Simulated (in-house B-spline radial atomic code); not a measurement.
**Am⁹³⁺: excited configurations**

How much energy does it take to promote electrons of Am⁹³⁺ to other shells? Each configuration is solved by itself and compared with the reference.

Method: non-relativistic Hartree-Fock, average of configuration, point nucleus, basis-set limit. Code: in-house B-spline radial atomic code version 1.

**1. The atom as given**

* element: americium (Z = 95)
* charge: +93
* electrons: 2
* configuration: 1s2
* Hamiltonian: non-relativistic
* nucleus: point

Settings of the run:

```ini
Z = 95
electrons = 2.0
configuration = 1s2
hamiltonian = nr
method = hf
spin_polarised = False
```

This reference run was done before. Its total energy is -8965.736014 hartree, and its levels are (the highest eight at most):

| orbital | occupation | energy (eV) | <r> (bohr) |
| --- | --- | --- | --- |
| 1s | 2 | -121180.2 | 0.01585 |

**2. Run with 2p1 3p1**

Settings of the run:

```ini
Z = 95
electrons = 2.0
configuration = 2p1 3p1
hamiltonian = nr
method = hf
spin_polarised = False
```

Results of the run (chosen fields of its result record, rounded):

```text
{
  "status": "converged",
  "iterations": 14,
  "energy [hartree]": {"total": -1621.46733684, "kinetic": 1621.46734179, "nuclear": -3250.96000263, "coulomb": 8.06538607198, "exact_exchange": -0.0400620671303},
  "orbitals [hartree, bohr; first row names the columns]": [
    ["name", "occ", "eps", "<r>"],
    ["2p", 1.0, -1058.1055, 0.049444],
    ["3p", 1.0, -555.33654, 0.13559]
  ],
  "sum_r [bohr^k]": {"-1": 34.22063, "1": 0.1850378, "2": 0.02350599},
  "energy_minus_base [hartree]": 7344.26868
}
```

Wall time 0.04 s (1 thread, shared host).

energy_minus_base is the energy less that of the reference run.

**3. All configurations in order**

| net move | configuration | energy above the reference (eV) | largest <r> (bohr) |
| --- | --- | --- | --- |
| 2×1s → 2p, 3p | 2p1 3p1 | 199847.7 | 0.136 |

The promotion costs 199847.7 eV. Koopmans' estimate of the ionisation threshold is 121180.2 eV; 1 configuration exceeds it by over 2 % and could autoionise. Two partly filled shells share a symmetry and can mix in the average, which may lower the energy, for: 2×1s → 2p, 3p. These are averages over configurations, without correlation, not spectroscopic levels.
